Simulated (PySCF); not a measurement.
# C4H9B: the cost of one run

The runs use PySCF 2.14.0, with density-fitted response routines of our own; the level of theory stands in each step. All values are computed, except where a source is named. Atoms count from 0, in the outputs and in this text.

## 1. The molecule as given

14 atoms, charge 0, multiplicity 1; geometry from: GFN2-xTB. The atoms were then displaced at random by about 0.01 Å, so the start is not that level's minimum.

Bonds of the start (Å): C0–C1 1.30, C1–C2 1.51, C1–B3 1.60, B3–C4 1.55, C0–H5 1.10, C0–H6 1.10, C2–H7 1.09, C2–H8 1.07, C2–H9 1.11, B3–H10 1.16, C4–H11 1.09, C4–H12 1.08, C4–H13 1.10.

## 2. Optimising the geometry at PBE0-D3(BJ)/def2-SVP

The job: settings as JSON, then the geometry in Å.

```
{"job": {"xc": "PBE0", "basis": "def2-SVP", "d3": "d3bj", "grid": 1, "shake": 0.01, "kind": "geom"}, "charge": 0, "multiplicity": 1}
C     -1.620800     1.220410     0.195160
C     -0.667430     0.335240     0.269300
C     -1.037760    -1.112710     0.449850
B      0.863630     0.775430     0.171870
C      1.985960    -0.292140     0.269200
H     -2.691110     0.985400     0.253070
H     -1.419570     2.291250     0.055010
H     -0.649000    -1.688280    -0.395820
H     -2.094480    -1.245020     0.571330
H     -0.536710    -1.506040     1.361140
H      1.067220     1.910740     0.062930
H      2.969330     0.097570    -0.005560
H      1.765130    -1.175660    -0.309370
H      2.058430    -0.611270     1.324170
```

Launch:

```bash
$ OMP_NUM_THREADS=1 python probes_run.py task.json out
```

The driver reads the jobs from task.json and runs them one after another.

Q: Estimate the wall time and peak memory of this first job on 1 thread of Arm Neoverse V1, shared host.

About 82 s, with a peak of 0.48 GiB.
